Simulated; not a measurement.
# Al2Ni3: from a guess to a relaxed structure, part 2 of 3

Where does this trial cell of Al2Ni3 go when cell and atoms are let free?

DFT PBE, scalar-relativistic, plane waves, PAW.

### Step 3. Rough relaxation on the coarse mesh

input.yaml reads:

```yaml
crystal:
  lattice:
    - [2.58845136, 0.0, 0.0]
    - [-1.29422568, 2.24166464, 0.0]
    - [0.0, 0.0, 21.15817403]
  atoms:
    - { symbol: Al, position: [0.33333333, 0.66666667, 0.0] }
    - { symbol: Al, position: [0.66666667, 0.33333333, 0.9] }
    - { symbol: Al, position: [0.66666667, 0.33333333, 0.1] }
    - { symbol: Al, position: [0.66666667, 0.33333333, 0.5] }
    - { symbol: Ni, position: [0.33333333, 0.66666667, 0.6], spin: 2.0 }
    - { symbol: Ni, position: [0.33333333, 0.66666667, 0.8], spin: 2.0 }
    - { symbol: Ni, position: [0.33333333, 0.66666667, 0.2], spin: 2.0 }
    - { symbol: Ni, position: [0.33333333, 0.66666667, 0.4], spin: 2.0 }
    - { symbol: Ni, position: [0.66666667, 0.33333333, 0.7], spin: 2.0 }
    - { symbol: Ni, position: [0.66666667, 0.33333333, 0.3], spin: 2.0 }
basis:
  ecutwfc: 420
kpoints:
  mp_grid: { grid: [6, 6, 1] }
hamiltonian:
  xc: pbe
scf:
  occupations: { method: gaussian, width: 0.1 }
  lower_state_search: "off"
output:
  forces: true
  stress: true
  eigenvalues: true
  populations: true
magnetization:
  spin_polarized: true
relax:
  adjacent_minimum: "off"
  f_tol: 0.04
  max_steps: 70
  cell: { stress_tol: 0.4 }
```

On the command line:

```bash
$ dft run input.yaml --threads 4 --pin off --max-ram 8192MiB --backend cpu --events-out ev --progress --plain --runs-dir out
```

The program printed:

```text
Warning: RAYON_NUM_THREADS=4 ignored (pool sized by the plan → 4); use --threads N
Engine: dft, aarch64-unknown-linux-gnu
Pseudopotentials: kind: paw
Pseudopotential: Al, paw, valence charge 3, recommended cutoff 420 eV (normal), Al.paw
Pseudopotential: Ni, paw, valence charge 18, recommended cutoff 420 eV (normal), Ni.paw
Functional definition: PBE
  parameter kappa = 0.804
  parameter beta = 0.06672455060314922
  exchange = pbe_x(kappa = kappa, mu = beta*pi^2/3)
  correlation = pbe_c(beta = beta)
Crystal: 10 atoms, lattice volume = 122.769 Å³
Basis set: ecut = 420 eV, 2477 PW (Γ), exchange–correlation on 36×36×288 points (8 copies of the dense FFT grid, shifted against one another)
Bands: 80, of which v1, the nominal top of the filled ones, is band 60 counted from 1 (59 counted from 0)
Symmetry: 12 space group operations
Space group: P-6m2 (ITA 187), of the structure as read, at distance tolerance 5.0e-5 Å
Magnetic group: BNS 187.209 (UNI 1439), of the structure as read, at distance tolerance 5.0e-5 Å
k-points: 7 of 36 (time reversal used)
Non-local potential: Al, projectors of the file, l = 0: 2, l = 1: 2, l = 2: 1
Non-local potential: Ni, projectors of the file, l = 0: 3, l = 1: 2, l = 2: 3, l = 3: 1
PAW form: soft (Blöchl's): semilocal exchange-correlation on the pseudo side does not see the compensation charge
PAW one-centre angular grid: Al, 110 points (default); XC on 64 Gauss nodes
PAW one-centre angular grid: Ni, 590 points (default); XC on 64 Gauss nodes
Initial density: superposition of atomic densities (chi_scale 0.1, normalization cell)
Starting moments: Σ|m| = 12 μB on 6 of 10 sites
Initial wavefunctions: pseudopotential atomic-orbital guess
Functional: x = pbe(κ = 0.804, μ = 0.2195149727645171), c = pbe(β = 0.06672455060314922)
SCF iter   1: F=—  HF=-37186.688547 eV  |F-HF|=—  |Δ(HF+E_count)|=         —  Δρ=1.32e-1 (↑7.98e-2 ↓1.32e-1)  dr2=1.49e1  dr2_m=1.14e1  M=5.584 μB ∫|m|=6.170 μB  β_m=0.30  ethr=3.10e-3  ⟨swp⟩=7.1  Hψ=4550  notcnv=0  defer=29
preconditioner: auto → Kerker (q_TF=auto, 2.718 Å⁻¹)  [metal: Δε(μ)=0.054 eV  Ē_g=8.460 eV  σ=0.100 eV  W_gap=0.30  n_scr=18 (ndim 8)  ℏωp=28.4 eV  f_vac=0.000  D(μ)=12.04/eV (n_scr^D=154)]
spin=Collinear: Kerker preconditioning applied to the charge; magnetization (m = ρ↑ − ρ↓) channel mixes plain (no charge-response kernel on spin).
SCF iter   2: F=—  HF=-37187.712922 eV  |F-HF|=—  |Δ(HF+E_count)|=    1.02e0  Δρ=1.75e-1 (↑1.02e-1 ↓1.75e-1)  dr2=3.82e1  dr2_m=1.42e1  M=5.516 μB ∫|m|=6.218 μB  β_m=0.30  ethr=3.10e-3  ⟨swp⟩=2.6  Hψ=1793  notcnv=0  defer=153
SCF iter   3: F=—  HF=-37186.301307 eV  |F-HF|=—  |Δ(HF+E_count)|=    1.41e0  Δρ=1.04e-1 (↑9.12e-2 ↓1.04e-1)  dr2=7.26e0  dr2_m=1.03e1  M=5.909 μB ∫|m|=6.654 μB  β_m=0.30  ethr=3.10e-3  ⟨swp⟩=2.5  Hψ=1524  notcnv=0  defer=153
Mixer restart at iter 3: flushing history
spin-set hold released at iteration 3 (the charge has settled, or the pull on large starting moments outlasts its swing): the magnetisation degrees of freedom join the quasi-Newton model from the next iteration; the mixer history was flushed
SCF iter   4: F=—  HF=-37187.368888 eV  |F-HF|=—  |Δ(HF+E_count)|=    1.07e0  Δρ=1.38e-1 (↑8.28e-2 ↓1.38e-1)  dr2=2.05e1  dr2_m=1.06e1  M=4.266 μB ∫|m|=5.381 μB  β_m=0.53  ethr=3.10e-3  ⟨swp⟩=2.1  Hψ=1388  notcnv=0  defer=148
SCF iter   5: F=—  HF=-37193.371754 eV  |F-HF|=—  |Δ(HF+E_count)|=    6.00e0  Δρ=2.59e-1 (↑1.06e-1 ↓2.59e-1)  dr2=1.80e2  dr2_m=1.16e1  M=4.566 μB ∫|m|=5.467 μB  β_m=0.09  ethr=3.10e-3  ⟨swp⟩=4.1  Hψ=2144  notcnv=0  defer=148  recentre
SCF iter   6: F=—  HF=-37187.788880 eV  |F-HF|=—  |Δ(HF+E_count)|=    5.58e0  Δρ=1.07e-1 (↑6.64e-2 ↓1.07e-1)  dr2=3.10e1  dr2_m=5.93e0  M=3.929 μB ∫|m|=5.009 μB  β_m=0.13  ethr=3.10e-3  ⟨swp⟩=3.0  Hψ=2201  notcnv=0  defer=155
SCF iter   7: F=—  HF=-37188.249314 eV  |F-HF|=—  |Δ(HF+E_count)|=   4.60e-1  Δρ=3.92e-2 (↑1.83e-2 ↓3.92e-2)  dr2=3.78e0  dr2_m=5.21e-1  M=2.191 μB ∫|m|=3.080 μB  β_m=0.21  ethr=3.10e-3  ⟨swp⟩=2.1  Hψ=1443  notcnv=0  defer=160
SCF iter   8: F=—  HF=-37188.195653 eV  |F-HF|=—  |Δ(HF+E_count)|=   5.37e-2  Δρ=2.07e-2 (↑1.13e-2 ↓2.07e-2)  dr2=3.80e0  dr2_m=1.40e-1  M=1.166 μB ∫|m|=1.945 μB  β_m=0.25  ethr=3.10e-3  ⟨swp⟩=2.0  Hψ=1183  notcnv=0  defer=160
SCF iter   9: F=—  HF=-37188.117145 eV  |F-HF|=—  |Δ(HF+E_count)|=   7.85e-2  Δρ=1.43e-2 (↑8.23e-3 ↓1.43e-2)  dr2=1.88e0  dr2_m=7.60e-2  M=0.661 μB ∫|m|=1.190 μB  β_m=0.29  ethr=3.10e-3  ⟨swp⟩=1.9  Hψ=1237  notcnv=0  defer=161
SCF iter  10: F=—  HF=-37188.142570 eV  |F-HF|=—  |Δ(HF+E_count)|=   2.54e-2  Δρ=1.22e-2 (↑1.08e-2 ↓1.22e-2)  dr2=8.66e-1  dr2_m=2.41e-2  M=0.262 μB ∫|m|=0.486 μB  β_m=0.34  ethr=1.56e-3  ⟨swp⟩=2.1  Hψ=1157  notcnv=0  defer=161
SCF iter  11: F=—  HF=-37188.119504 eV  |F-HF|=—  |Δ(HF+E_count)|=   2.31e-2  Δρ=9.72e-3 (↑4.33e-3 ↓9.72e-3)  dr2=5.30e-1  dr2_m=3.20e-2  M=0.696 μB ∫|m|=0.901 μB  β_m=0.43  ethr=7.21e-4  ⟨swp⟩=1.6  Hψ=1231  notcnv=0  defer=162
SCF iter  12: F=—  HF=-37188.122819 eV  |F-HF|=—  |Δ(HF+E_count)|=   3.31e-3  Δρ=6.29e-3 (↑4.94e-3 ↓6.29e-3)  dr2=1.38e-1  dr2_m=2.25e-2  M=1.115 μB ∫|m|=1.377 μB  β_m=0.37  ethr=4.42e-4  ⟨swp⟩=1.1  Hψ=987  notcnv=0  defer=162
SCF iter  13: F=—  HF=-37188.132054 eV  |F-HF|=—  |Δ(HF+E_count)|=   9.23e-3  Δρ=5.68e-3 (↑4.05e-3 ↓5.68e-3)  dr2=2.17e-1  dr2_m=1.35e-2  M=1.534 μB ∫|m|=1.855 μB  β_m=0.25  ethr=1.15e-4  ⟨swp⟩=1.1  Hψ=983  notcnv=0  defer=162
SCF iter  14: F=—  HF=-37188.140375 eV  |F-HF|=—  |Δ(HF+E_count)|=   8.32e-3  Δρ=5.43e-3 (↑3.49e-3 ↓5.43e-3)  dr2=4.10e-1  dr2_m=3.98e-3  M=2.018 μB ∫|m|=2.443 μB  β_m=0.27  ethr=1.15e-4  ⟨swp⟩=1.1  Hψ=1017  notcnv=0  defer=162
SCF iter  15: F=—  HF=-37188.130943 eV  |F-HF|=—  |Δ(HF+E_count)|=   9.43e-3  Δρ=7.67e-3 (↑7.67e-3 ↓7.55e-3)  dr2=3.53e-1  dr2_m=3.83e-2  M=2.477 μB ∫|m|=3.051 μB  β_m=0.22  ethr=1.15e-4  ⟨swp⟩=1.6  Hψ=1277  notcnv=0  defer=161
SCF iter  16: F=—  HF=-37188.137744 eV  |F-HF|=—  |Δ(HF+E_count)|=   6.80e-3  Δρ=2.58e-3 (↑2.14e-3 ↓2.58e-3)  dr2=1.47e-1  dr2_m=3.24e-3  M=2.041 μB ∫|m|=2.440 μB  β_m=0.31  ethr=1.15e-4  ⟨swp⟩=1.9  Hψ=1197  notcnv=0  defer=161
SCF iter  17: F=—  HF=-37188.135268 eV  |F-HF|=—  |Δ(HF+E_count)|=   2.48e-3  Δρ=2.85e-3 (↑2.85e-3 ↓2.81e-3)  dr2=6.31e-3  dr2_m=6.54e-3  M=1.786 μB ∫|m|=2.147 μB  β_m=0.59  ethr=1.15e-4  ⟨swp⟩=1.0  Hψ=1025  notcnv=0  defer=161
SCF iter  18: F=—  HF=-37188.137710 eV  |F-HF|=—  |Δ(HF+E_count)|=   2.44e-3  Δρ=2.76e-3 (↑1.25e-3 ↓2.76e-3)  dr2=4.11e-2  dr2_m=1.91e-3  M=2.176 μB ∫|m|=2.637 μB  β_m=0.59  ethr=5.25e-6  ⟨swp⟩=2.0  Hψ=1473  notcnv=0  defer=161
SCF iter  19: F=—  HF=-37188.134891 eV  |F-HF|=—  |Δ(HF+E_count)|=   2.82e-3  Δρ=5.58e-3 (↑5.58e-3 ↓3.46e-3)  dr2=4.29e-2  dr2_m=1.35e-2  M=2.373 μB ∫|m|=2.914 μB  β_m=0.46  ethr=5.25e-6  ⟨swp⟩=2.0  Hψ=1680  notcnv=0  defer=161
SCF iter  20: F=—  HF=-37188.137981 eV  |F-HF|=—  |Δ(HF+E_count)|=   3.09e-3  Δρ=1.21e-3 (↑8.05e-4 ↓1.21e-3)  dr2=8.67e-3  dr2_m=1.24e-4  M=2.025 μB ∫|m|=2.466 μB  β_m=0.38  ethr=5.25e-6  ⟨swp⟩=2.0  Hψ=1656  notcnv=0  defer=161
SCF iter  21: F=—  HF=-37188.137638 eV  |F-HF|=—  |Δ(HF+E_count)|=   3.43e-4  Δρ=6.93e-4 (↑6.92e-4 ↓6.93e-4)  dr2=2.19e-3  dr2_m=1.68e-4  M=2.010 μB ∫|m|=2.437 μB  β_m=0.69  ethr=5.25e-6  ⟨swp⟩=1.1  Hψ=1112  notcnv=0  defer=161
SCF iter  22: F=—  HF=-37188.137740 eV  |F-HF|=—  |Δ(HF+E_count)|=   1.02e-4  Δρ=5.74e-4 (↑2.62e-4 ↓5.74e-4)  dr2=1.51e-3  dr2_m=3.62e-5  M=2.081 μB ∫|m|=2.526 μB  β_m=0.52  ethr=1.82e-6  ⟨swp⟩=1.7  Hψ=1170  notcnv=0  defer=161
SCF iter  23: F=—  HF=-37188.137719 eV  |F-HF|=—  |Δ(HF+E_count)|=   2.09e-5  Δρ=3.34e-4 (↑7.17e-5 ↓3.34e-4)  dr2=6.89e-4  dr2_m=2.64e-5  M=2.072 μB ∫|m|=2.516 μB  β_m=0.46  ethr=1.26e-6  ⟨swp⟩=1.0  Hψ=958  notcnv=0  defer=161
SCF iter  24: F=—  HF=-37188.137718 eV  |F-HF|=—  |Δ(HF+E_count)|=   4.65e-7  Δρ=1.85e-4 (↑7.20e-5 ↓1.85e-4)  dr2=2.49e-4  dr2_m=4.62e-6  M=2.069 μB ∫|m|=2.510 μB  β_m=0.37  ethr=5.74e-7  ⟨swp⟩=1.0  Hψ=958  notcnv=0  defer=161
SCF iter  25: F=—  HF=-37188.137722 eV  |F-HF|=—  |Δ(HF+E_count)|=   3.58e-6  Δρ=9.12e-5 (↑9.34e-6 ↓9.12e-5)  dr2=1.44e-5  dr2_m=2.33e-6  M=2.073 μB ∫|m|=2.513 μB  β_m=0.59  ethr=2.08e-7  ⟨swp⟩=1.0  Hψ=958  notcnv=0  defer=161
SCF iter  26: F=—  HF=-37188.137661 eV  |F-HF|=—  |Δ(HF+E_count)|=   6.08e-5  Δρ=5.18e-5 (↑1.88e-5 ↓5.18e-5)  dr2=1.53e-5  dr2_m=4.61e-7  M=2.073 μB ∫|m|=2.513 μB  β_m=0.50  ethr=1.20e-8  ⟨swp⟩=1.0  Hψ=958  notcnv=0  defer=161
SCF iter  27: F=—  HF=-37188.137661 eV  |F-HF|=—  |Δ(HF+E_count)|=   1.62e-7  Δρ=1.49e-5 (↑7.26e-6 ↓1.49e-5)  dr2=2.35e-6  dr2_m=4.53e-8  M=2.073 μB ∫|m|=2.513 μB  β_m=0.45  ethr=1.20e-8  ⟨swp⟩=1.0  Hψ=958  notcnv=0  defer=161
SCF iter  28: F=—  HF=-37188.137661 eV  |F-HF|=—  |Δ(HF+E_count)|=   6.00e-9  Δρ=1.98e-5 (↑8.23e-6 ↓1.98e-5)  dr2=2.12e-6  dr2_m=6.62e-8  M=2.073 μB ∫|m|=2.513 μB  β_m=0.30  ethr=1.96e-9  ⟨swp⟩=1.0  Hψ=958  notcnv=0  defer=161
SCF iter  29: F=-37188.137661 eV  HF=-37188.137661 eV  |F-HF|=3.53e-8  |Δ(HF+E_count)|=   2.42e-8  Δρ=4.08e-6 (↑1.88e-6 ↓4.08e-6)  dr2=4.07e-8  dr2_m=5.17e-9  M=2.073 μB ∫|m|=2.513 μB  ethr=8.33e-11  ⟨swp⟩=10.9  Hψ=5817  notcnv=0
SCF 1 converged in 29 iterations: F = -37188.137661 eV  dr2 = 4.07e-8
relax step   1: F+E_penalty+E_count = -37188.13766095 eV  Δ(F+E_penalty+E_count) = +0.000e0 eV  max|allowed force component| = 2.248e0 eV/Å  Δτ_max = 0.0000 Å  P = +2.955 GPa  Ω = 122.769 Å³  (29 SCF iters, dr2 threshold 1.00e-7 eV, accepted)
[... from here on, the SCF cycles and remarks between the steps are left out ...]
relax step   2: F+E_penalty+E_count = -37188.98682036 eV  Δ(F+E_penalty+E_count) = -8.492e-1 eV  max|allowed force component| = 1.271e0 eV/Å  Δτ_max = 0.1982 Å  P = +0.336 GPa  Ω = 124.230 Å³  energy of the carried Pulay correction = -5.082e-4 eV  (24 SCF iters, dr2 threshold 1.00e-6 eV, accepted)
relax step   3: F+E_penalty+E_count = -37189.29252051 eV  Δ(F+E_penalty+E_count) = -3.057e-1 eV  max|allowed force component| = 2.779e-1 eV/Å  Δτ_max = 0.1937 Å  P = +2.610 GPa  Ω = 123.367 Å³  energy of the carried Pulay correction = -2.088e-4 eV  (26 SCF iters, dr2 threshold 1.00e-6 eV, accepted)
relax step   4: F+E_penalty+E_count = -37189.27524908 eV  Δ(F+E_penalty+E_count) = +1.727e-2 eV  max|allowed force component| = 1.145e-1 eV/Å  Δτ_max = 0.0547 Å  P = -3.222 GPa  Ω = 129.072 Å³  energy of the carried Pulay correction = -2.151e-3 eV  (24 SCF iters, dr2 threshold 1.00e-6 eV, rejected (line search))
relax step   5: F+E_penalty+E_count = -37189.32477463 eV  Δ(F+E_penalty+E_count) = -3.225e-2 eV  max|allowed force component| = 6.205e-2 eV/Å  Δτ_max = 0.0427 Å  P = +0.150 GPa  Ω = 125.506 Å³  energy of the carried Pulay correction = -9.474e-4 eV  (25 SCF iters, accepted)
relax step   6: F+E_penalty+E_count = -37189.32927815 eV  Δ(F+E_penalty+E_count) = -4.504e-3 eV  max|allowed force component| = 3.434e-2 eV/Å  Δτ_max = 0.0373 Å  P = +0.027 GPa  Ω = 125.844 Å³  energy of the carried Pulay correction = -1.063e-3 eV  (18 SCF iters, dr2 threshold 8.47e-7 eV, accepted)
relax step   7: F+E_penalty+E_count = -37189.33098474 eV  Δ(F+E_penalty+E_count) = -1.707e-3 eV  max|allowed force component| = 3.397e-2 eV/Å  Δτ_max = 0.0000 Å  P = +0.055 GPa  Ω = 125.844 Å³  stress off target by 1.99e-1 GPa  SCF on the basis re-selected at this cell (its energy is not comparable with the rows above)  (10 SCF iters)
basis re-selected at this cell: Δ(F+E_penalty+E_count) = -1.707e-3 eV, ΔP = +0.028 GPa vs the last step (what re-selecting the basis moved, of the pressure what is left beyond the Pulay correction that the steps carried, after the strain that the cell walked since its last selection, with what the two solves' SCF thresholds leave and, on support functions, any second-order correction that the steps lacked; it is no measure of the basis error at this ecutwfc). This SCF's stress stands 1.99e-1 GPa from its target on what of the cell is left free (relax.cell.stress_tol is 4.00e-1 GPa) and its largest allowed force component is 3.40e-2 eV/Å (relax.f_tol is 4.00e-2 eV/Å): within both
SCF converged after 10 iterations
Magnetization: 0.5876 μB (60.2938 up, 59.7062 down)
Absolute magnetization: 0.7926 μB (∫|ρ↑−ρ↓|, with the PAW one-centre terms)
Spin contamination: 0.0276 ħ² per cell (⟨S²⟩ above its minimum at these occupations)
Per-site moments (μB) at R_I (Å): [(0.0019459132564050414, 1.0983312922284998), (-0.0014759128915644729, 1.0089884410771464), (-0.0014759128915644512, 1.0089884410771497), (-0.0029319210133611825, 1.009034688622914), (0.028880017678082345, 1.0090346886229147), (0.06286630113997597, 1.0089884410771464), (0.06286630113997563, 1.0089884410771497), (0.0288800176780827, 1.009034688622914), (0.2420225988292726, 1.0340800863055624), (0.24202259882927254, 1.034080086305563)]
Free energy (F): -37189.330985 eV
Harris-Foulkes:  -37189.330985 eV  (|F-HF|=3.29e-9)
Internal energy: -37189.285627 eV  (E = F + TS)
E sigma→0 (E₀):  -37189.308306 eV
Entropy (-TS):   -0.045357 eV (-4.536 meV/atom)
Fermi energy:    13.426881 eV
--- Per-component energies (eV) ---
  E_band       = -2079.528467
  E_kinetic    = 1795.398991
  E_local      = -63565.726242  (includes V_loc(G=0)·N_el)
  E_nonlocal   = 3867.605097
  E_hartree    = 29893.717668
  E_xc         = -668.895070
  E_vxc        = -773.200520  (∫ρ·V_xc dr)
  E_paw        = -11661.430195  (= ΣΔE_a)
  E_vpaw       = -3191.059693  (= ΣTr[D̂ρ^β])
  E_aug_tail   = 0.002931  (compensation charges beyond the density's cutoff)
  E_ewald      = 3150.041194
  E_smearing   = -0.045357  (= −TS)
  E_closure    = 0.000000  (closes the sum)
  Σ components = -37189.330985   (vs F -37189.330985, Δ=0.00e0)
--- Forces (eV/Å), atoms counted from 1 ---
  atom   1  Al     0.00000000     0.00000000     0.00000000
  atom   2  Al    -0.00000000    -0.00000000     0.03396708
  atom   3  Al    -0.00000000    -0.00000000    -0.03396708
  atom   4  Al     0.00000000    -0.00000000    -0.00000000
  atom   5  Ni     0.00000000     0.00000000     0.00325360
  atom   6  Ni     0.00000000     0.00000000    -0.01362380
  atom   7  Ni     0.00000000     0.00000000     0.01362380
  atom   8  Ni     0.00000000     0.00000000    -0.00325360
  atom   9  Ni     0.00000000     0.00000000    -0.00170524
  atom  10  Ni     0.00000000     0.00000000     0.00170524
  max |Σ_I F_I| component: 1.01e-16 eV/Å
--- Stress (GPa, compression-positive) ---
        0.182649       0.000000       0.000000
        0.000000       0.182649      -0.000000
        0.000000      -0.000000      -0.199398
  P = ⅓ Tr σ = 0.0553 GPa (0.553 kbar)
--- Band table (eV; the first three rows and the last of 14) ---
  k-point 0 ↑: bands = ["-89.5947", "-89.5947", "-89.5572", "-89.5572", "-89.4426", "-89.4426", "-50.1656", "-50.1652", "-50.1160", "-50.1160", "-49.8710", "-49.8710", "-49.8710", "-49.8710", "-49.8421", "-49.8421", "-49.8421", "-49.8421", "-49.8326", "-49.8325", "-49.7869", "-49.7869", "-49.7868", "-49.7868", "2.0651", "2.7866", "2.9699", "4.6308", "5.6332", "6.7118", "6.8693", "8.5543", "8.7674", "9.5194", "10.2042", "11.1892", "11.6585", "11.6585", "11.6619", "11.6619", "11.6754", "11.6754", "11.6783", "11.6783", "11.8056", "11.8558", "11.8647", "11.8969", "11.8969", "11.9023", "11.9023", "12.2166", "12.2166", "12.2289", "12.2289", "12.6460", "12.6460", "12.6601", "12.6601", "12.6817", "13.0860", "13.0860", "13.0928", "13.0928", "13.1645", "16.9398", "18.5741", "21.3355", "22.9042", "25.7628", "26.8425", "26.8425", "27.1775", "27.1775", "27.3318", "27.3318", "27.3696", "27.4983", "27.4983", "29.1095"]
[... 3 lines left out ...]
--- Relaxed structure (6 steps of the walk, 5 accepted, 1 SCFs on fresh bases) ---
  F+E_penalty+E_count = -37189.33098474 eV   max|allowed force component| = 3.397e-2 eV/Å   (the final SCF, on the basis selected at the relaxed cell)
  cell:  # Å, volume = 125.8438 Å³
    - [2.662621314493333, -4.279630408493345e-33, 0.0]
    - [-1.3313106572466664, 2.305897699009142, 0.0]
    - [0.0, 0.0, 20.496633076804034]
  atoms:
    - { symbol: Al, position: [0.33333333333333337, 0.6666666666666666, 9.83860028857211e-20] }
    - { symbol: Al, position: [0.6666666666666666, 0.3333333333333333, 0.8789763134797488] }
    - { symbol: Al, position: [0.6666666666666666, 0.3333333333333333, 0.12102368652025125] }
    - { symbol: Al, position: [0.6666666666666666, 0.3333333333333333, 0.5000000000000001] }
    - { symbol: Ni, position: [0.33333333333333337, 0.6666666666666666, 0.5928320922880428] }
    - { symbol: Ni, position: [0.33333333333333337, 0.6666666666666666, 0.7861512533750717] }
    - { symbol: Ni, position: [0.33333333333333337, 0.6666666666666666, 0.21384874662492873] }
    - { symbol: Ni, position: [0.33333333333333337, 0.6666666666666666, 0.4071679077119575] }
    - { symbol: Ni, position: [0.6666666666666666, 0.3333333333333333, 0.6894427739007446] }
    - { symbol: Ni, position: [0.6666666666666666, 0.3333333333333333, 0.31055722609925557] }
--- Löwdin populations: 10 sites ---
  site symbol       q [e]    m [muB]
     0     Al      2.9894     0.0016
     1     Al      3.1079    -0.0065
     2     Al      3.1079    -0.0065
     3     Al      3.3002    -0.0105
     4     Ni     17.6632     0.0280
     5     Ni     17.6700     0.0609
     6     Ni     17.6700     0.0609
     7     Ni     17.6632     0.0280
     8     Ni     17.7911     0.2331
     9     Ni     17.7911     0.2331
  spilling = 0.010384 (of n_electrons = 120.000000)
```

It took 55 s on 4 threads of Arm Neoverse V1, shared host; peak memory 0.55 GiB.

Relaxation path:

| step | energy from step 1 (eV/cell) | largest force component (eV/Å) | pressure (GPa) | volume (Å³) |
| --- | --- | --- | --- | --- |
| 1 | 0.0000 | 2.2481 | 2.95 | 122.77 |
| 2 | -0.8492 | 1.2709 | 0.34 | 124.23 |
| 3 | -1.1549 | 0.2779 | 2.61 | 123.37 |
| 4 | -1.1376 | 0.1145 | -3.22 | 129.07 |
| 5 | -1.1871 | 0.0621 | 0.15 | 125.51 |
| 6 | -1.1916 | 0.0343 | 0.03 | 125.84 |
| 7 | -1.1933 | 0.0340 | 0.06 | 125.84 |

Step 1 is the start. Step 7 repeats the geometry before it on a plane-wave basis chosen anew for that cell, so its energy need not be comparable with the rows above. Step 4 was tried and not accepted.

|  | before | after | change |
| --- | --- | --- | --- |
| a (Å) | 2.588 | 2.663 | +2.9 % |
| b (Å) | 2.588 | 2.663 | +2.9 % |
| c (Å) | 21.158 | 20.497 | -3.1 % |
| volume (Å³/atom) | 12.28 | 12.58 | +2.5 % |
| shortest distance (Å) | 2.588 | 2.446 | -5.5 % |
| space group (0.01 Å) | P-6m2 | P-6m2 | same |

Forces and stress were held to the start's 12 operations: a distortion of lower symmetry was not tested.

By site:

| atom | moment in the atom's sphere (μB) | Löwdin electrons |
| --- | --- | --- |
| Al1 | 0.00 | 2.99 |
| Al2 | 0.00 | 3.11 |
| Al3 | 0.00 | 3.11 |
| Al4 | 0.00 | 3.30 |
| Ni5 | 0.03 | 17.66 |
| Ni6 | 0.06 | 17.67 |
| Ni7 | 0.06 | 17.67 |
| Ni8 | 0.03 | 17.66 |
| Ni9 | 0.24 | 17.79 |
| Ni10 | 0.24 | 17.79 |

The Löwdin counts miss 1.25 of the 120 electrons, which the atomic orbitals do not span, so they are no charges.

[end of part 2 of 3]
